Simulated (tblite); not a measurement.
**GaBrClF (SMILES [F][Ga]([Cl])[Br]): a chain of runs**

Aim: a single-point energy (GFN2-xTB), then the energy (GFN2-xTB), then the energy (GFN2-xTB), then the energy (GFN2-xTB), then a single-point energy (GFN2-xTB), then the energy (GFN2-xTB), then the energy (GFN2-xTB) of GaBrClF. The setting varied is the dielectric constant. The job is set up through a Python script.

The results are computed with tblite 0.8.0.

3 further runs of the same task are left out: 3 set aside as unsound or not needed.

## Step 1: Starting point

The species is GaBrClF (4 atoms), meant as a singlet with charge 0. SMILES: `[F][Ga]([Cl])[Br]`. Geometry: relaxed at PBE0-D4/def2-TZVP.

Bond lengths: F1–Ga2 1.735 Å, Ga2–Cl3 2.107 Å, Ga2–Br4 2.246 Å. Angles: F1–Ga2–Cl3 117.5°, F1–Ga2–Br4 118.6°, Cl3–Ga2–Br4 123.8°.

## Step 2: The energy at GFN2-xTB (ddCOSMO ε = 1.5) (run 1)

The input, start.xyz:

```xyz
4

F     -1.168700    -0.639800     1.230800
Ga    -0.032500    -0.039300     0.065300
Cl     1.990300    -0.577100     0.310100
Br    -0.789000     1.256300    -1.606200
```

The input, calc.py:

```python
# GFN2-xTB single point
import json
import numpy as np
from tblite.interface import Calculator
from tblite.interface import symbols_to_numbers

symbols = list(map(str, np.loadtxt("start.xyz", skiprows=2, usecols=0, dtype=str, ndmin=1)))
numbers = np.array(symbols_to_numbers(symbols))
positions = np.loadtxt("start.xyz", skiprows=2, usecols=(1, 2, 3), ndmin=2) / 0.52917721

calc = Calculator("GFN2-xTB", numbers, positions, charge=0, uhf=0)
calc.add("ddX-solvation", 1.5, "cosmo")
result = calc.singlepoint()

print(f"total energy: {result.get('energy'):.8f} Eh")
eps = np.atleast_2d(result.get("orbital-energies")) * 27.211386
occ = np.atleast_2d(result.get("orbital-occupations"))
filled = occ.sum(axis=0) if eps.shape[0] == 1 else occ[0]
homo = np.nonzero(filled > 0.5)[0].max()
print(f"HOMO {eps[0, homo]:.4f} eV")
if homo + 1 < eps.shape[1]:
    print(f"LUMO {eps[0, homo + 1]:.4f} eV, gap {eps[0, homo + 1] - eps[0, homo]:.4f} eV")
mu = result.get("dipole") * 2.541746
print(f"dipole: {np.linalg.norm(mu):.4f} D, components " + " ".join(f"{c:.4f}" for c in mu))
q = result.get("charges")
print("Charges:", " ".join(f"{s}{i + 1}={c:+.4f}" for i, (s, c) in enumerate(zip(symbols, q))))
out = {k: np.asarray(result.get(k)).tolist() for k in ("energy", "gradient", "charges", "dipole", "orbital-energies", "orbital-occupations")}
out.update(symbols=symbols, positions=(positions * 0.529177210903).tolist())
json.dump(out, open("results.json", "w"))
```

On the command line:

```
$ python calc.py
```

Log:

```text
------------------------------------------------------------
  cycle        total energy    energy error   density error
------------------------------------------------------------
      1     -14.42800880286  -1.4441531E+01   6.2380426E-01
      2     -14.73828654762  -3.1027774E-01   4.5019018E-01
      3     -14.74540924203  -7.1226944E-03   2.5044211E-01
      4     -14.74827308749  -2.8638455E-03   7.1078351E-02
      5     -14.74968704715  -1.4139597E-03   5.4775887E-02
      6     -14.74735980037   2.3272468E-03   4.6498377E-02
      7     -14.75043078925  -3.0709889E-03   1.8290831E-02
      8     -14.75011709071   3.1369854E-04   2.5023386E-02
      9     -14.75076385008  -6.4675937E-04   4.1748144E-03
     10     -14.75077083314  -6.9830539E-06   2.2639636E-03
     11     -14.75077850026  -7.6671209E-06   2.2941255E-03
     12     -14.75078082837  -2.3281107E-06   8.5862772E-04
     13     -14.75078096298  -1.3461228E-07   1.0595202E-04
     14     -14.75078098911  -2.6133238E-08   2.7237389E-05
     15     -14.75078098916  -5.1924687E-11   1.5768563E-05
------------------------------------------------------------

 total:                                   0.134 sec
total energy: -14.75078099 Eh
HOMO -13.0047 eV
LUMO -9.2308 eV, gap 3.7740 eV
dipole: 3.1759 D, components 2.5897 -1.3420 1.2566
Charges: F1=-0.2205 Ga2=+0.1389 Cl3=+0.0178 Br4=+0.0638
```

Wall time 0.59 s (1 thread of Intel Xeon at 2.50GHz (Skylake/Cascade Lake), shared host).

## Step 3: A single-point energy at GFN2-xTB (ddCOSMO ε = 2) (run 2)

start.xyz is that of step 2.

The input, xtb_job.py:

```python
import json
import numpy as np
from tblite.interface import Calculator
from tblite.interface import symbols_to_numbers

symbols = list(map(str, np.loadtxt("start.xyz", skiprows=2, usecols=0, dtype=str, ndmin=1)))
numbers = np.array(symbols_to_numbers(symbols))
positions = np.loadtxt("start.xyz", skiprows=2, usecols=(1, 2, 3), ndmin=2) / 0.5291772

tb = Calculator("GFN2-xTB", numbers, positions, charge=0, uhf=0)
tb.add("ddX-solvation", 2, "cosmo")
wfn = tb.singlepoint()

print(f"Total energy: {wfn.get('energy'):.8f} Eh")
eps = np.atleast_2d(wfn.get("orbital-energies")) * 27.211386
occ = np.atleast_2d(wfn.get("orbital-occupations"))
filled = occ.sum(axis=0) if eps.shape[0] == 1 else occ[0]
homo = np.nonzero(filled > 0.5)[0].max()
print(f"HOMO {eps[0, homo]:.4f} eV")
if homo + 1 < eps.shape[1]:
    print(f"LUMO {eps[0, homo + 1]:.4f} eV, gap {eps[0, homo + 1] - eps[0, homo]:.4f} eV")
mu = wfn.get("dipole") * 2.541746
print(f"dipole: {np.linalg.norm(mu):.4f} D, components " + " ".join(f"{c:.4f}" for c in mu))
q = wfn.get("charges")
print("Charges:", " ".join(f"{s}{i + 1}={c:+.4f}" for i, (s, c) in enumerate(zip(symbols, q))))
out = {k: np.asarray(wfn.get(k)).tolist() for k in ("energy", "gradient", "charges", "dipole", "orbital-energies", "orbital-occupations")}
out.update(symbols=symbols, positions=(positions * 0.529177210903).tolist())
json.dump(out, open("results.json", "w"))
```

On the command line:

```
$ python xtb_job.py
```

Log:

```text
------------------------------------------------------------
  cycle        total energy    energy error   density error
------------------------------------------------------------
      1     -14.43123175243  -1.4444754E+01   6.2380427E-01
      2     -14.73983389073  -3.0860214E-01   4.4597117E-01
      3     -14.74627785329  -6.4439626E-03   2.4639846E-01
      4     -14.74871098610  -2.4331328E-03   7.0210140E-02
      5     -14.75010427529  -1.3932892E-03   5.4247385E-02
      6     -14.74635407541   3.7501999E-03   5.6034882E-02
      7     -14.75076710049  -4.4130251E-03   2.0830310E-02
      8     -14.75058745005   1.7965044E-04   2.4851063E-02
      9     -14.75119824361  -6.1079356E-04   3.9769386E-03
     10     -14.75120668840  -8.4447978E-06   2.0066282E-03
     11     -14.75121091465  -4.2262485E-06   2.3172114E-03
     12     -14.75121426162  -3.3469733E-06   5.4159743E-04
     13     -14.75121433791  -7.6282252E-08   8.5625354E-05
     14     -14.75121435920  -2.1288825E-08   2.6734359E-05
     15     -14.75121435910   9.2340358E-11   1.2820624E-05
------------------------------------------------------------

 total:                                   0.135 sec
Total energy: -14.75121436 Eh
HOMO -12.9879 eV
LUMO -9.2227 eV, gap 3.7652 eV
dipole: 3.1773 D, components 2.6116 -1.3275 1.2300
Charges: F1=-0.2275 Ga2=+0.1390 Cl3=+0.0200 Br4=+0.0684
```

It took 0.58 s on 1 thread of Intel Xeon at 2.50GHz (Skylake/Cascade Lake), shared host.

Runs 3 to 6 aren't shown in full; the table further down has their settings and results.

## Step 4: A single-point energy at GFN2-xTB (ddCOSMO ε = 80) (run 7)

The input, input.xyz:

```xyz
4
start geometry
F     -1.168700    -0.639800     1.230800
Ga    -0.032500    -0.039300     0.065300
Cl     1.990300    -0.577100     0.310100
Br    -0.789000     1.256300    -1.606200
```

The input, script.py:

```python
import json
import numpy as np
from tblite.interface import Calculator
from tblite.interface import symbols_to_numbers

symbols = list(map(str, np.loadtxt("input.xyz", skiprows=2, usecols=0, dtype=str, ndmin=1)))
numbers = np.array(symbols_to_numbers(symbols))
positions = np.loadtxt("input.xyz", skiprows=2, usecols=(1, 2, 3), ndmin=2) / 0.529177210903

tb = Calculator("GFN2-xTB", numbers, positions, charge=0, uhf=0)
tb.add("ddX-solvation", 80, "cosmo")
res = tb.singlepoint()

print(f"Total energy: {res.get('energy'):.8f} Eh")
eps = np.atleast_2d(res.get("orbital-energies")) * 27.211386
occ = np.atleast_2d(res.get("orbital-occupations"))
filled = occ.sum(axis=0) if eps.shape[0] == 1 else occ[0]
homo = np.nonzero(filled > 0.5)[0].max()
print("  MO   occupation   energy/eV")
for i in range(max(0, homo - 4), min(eps.shape[1], homo + 5)):
    print(f"{i + 1:4d} {filled[i]:10.4f} {eps[0, i]:12.4f}")
mu = res.get("dipole") * 2.541746
print(f"|mu|: {np.linalg.norm(mu):.4f} D, components " + " ".join(f"{c:.4f}" for c in mu))
q = res.get("charges")
print("Charges:", " ".join(f"{s}{i + 1}={c:+.4f}" for i, (s, c) in enumerate(zip(symbols, q))))
out = {k: np.asarray(res.get(k)).tolist() for k in ("energy", "gradient", "charges", "dipole", "orbital-energies", "orbital-occupations")}
out.update(symbols=symbols, positions=(positions * 0.529177210903).tolist())
json.dump(out, open("results.json", "w"))
```

On the command line:

```
$ python script.py
```

Log:

```text
------------------------------------------------------------
  cycle        total energy    energy error   density error
------------------------------------------------------------
      1     -14.44372318915  -1.4457245E+01   6.2380426E-01
      2     -14.74478767122  -3.0106448E-01   4.3001369E-01
      3     -14.74932966373  -4.5419925E-03   2.3406037E-01
      4     -14.75103015138  -1.7004876E-03   7.0992752E-02
      5     -14.75215919276  -1.1290414E-03   5.2795134E-02
      6     -14.74779299214   4.3662006E-03   6.5381410E-02
      7     -14.75259200797  -4.7990158E-03   2.5767625E-02
      8     -14.75318036598  -5.8835801E-04   8.5121341E-03
      9     -14.75322576102  -4.5395045E-05   7.8260642E-03
     10     -14.75325645100  -3.0689979E-05   2.8452356E-03
     11     -14.75326255187  -6.1008651E-06   1.7400737E-03
     12     -14.75326548402  -2.9321556E-06   5.6368799E-04
     13     -14.75326550542  -2.1394218E-08   5.2343232E-05
     14     -14.75326550759  -2.1718343E-09   6.2053419E-05
     15     -14.75326550874  -1.1517969E-09   9.0583298E-06
------------------------------------------------------------

 total:                                   0.192 sec
Total energy: -14.75326551 Eh
  MO   occupation   energy/eV
   8     2.0000     -13.3939
   9     2.0000     -13.3417
  10     2.0000     -13.2928
  11     2.0000     -13.1019
  12     2.0000     -12.9126
  13     0.0000      -9.1908
  14     0.0000      -4.5349
  15     0.0000      -1.6214
  16     0.0000      -1.2615
|mu|: 3.1869 D, components 2.7124 -1.2580 1.1031
Charges: F1=-0.2598 Ga2=+0.1368 Cl3=+0.0309 Br4=+0.0921
```

It took 0.67 s on 1 thread of Intel Xeon at 2.50GHz (Skylake/Cascade Lake), shared host.

## Step 5: The series

| run | level | dielectric constant | energy (Eh) | dipole moment (D) | HOMO energy (eV) | LUMO energy (eV) | wall time |
| --- | --- | --- | --- | --- | --- | --- | --- |
| 1 | GFN2-xTB (ddCOSMO ε = 1.5) | 1.5 | -14.750781 | 3.18 | -13.00 | -9.23 | 0.59 s |
| 2 | GFN2-xTB (ddCOSMO ε = 2) | 2 | -14.751214 | 3.18 | -12.99 | -9.22 | 0.58 s |
| 3 | GFN2-xTB (ddCOSMO ε = 4) | 4 | -14.752073 | 3.18 | -12.96 | -9.21 | 0.52 s |
| 4 | GFN2-xTB (ddCOSMO ε = 8) | 8 | -14.752640 | 3.18 | -12.93 | -9.20 | 0.58 s |
| 5 | GFN2-xTB (ddCOSMO ε = 20) | 20 | -14.753043 | 3.19 | -12.92 | -9.19 | 0.75 s |
| 6 | GFN2-xTB (ddCOSMO ε = 40) | 40 | -14.753190 | 3.19 | -12.92 | -9.19 | 0.51 s |
| 7 | GFN2-xTB (ddCOSMO ε = 80) | 80 | -14.753266 | 3.19 | -12.91 | -9.19 | 0.67 s |

## Step 6: Summary of results

| quantity | value |
| --- | --- |
| run 7, GFN2-xTB: total energy | -14.75327 Eh |
| run 7, GFN2-xTB: dipole moment | 3.19 D |
| run 7, GFN2-xTB: HOMO energy | -12.91 eV |
| run 7, GFN2-xTB: LUMO energy | -9.19 eV |
| run 7, GFN2-xTB: HOMO–LUMO gap | 3.72 eV |
| run 7, GFN2-xTB: largest force on an atom | 0.929 eV/Å |

**Reading.** Over the runs the total energy spans 0.068 eV. All runs together took 4.2 s, the longest 0.75 s.
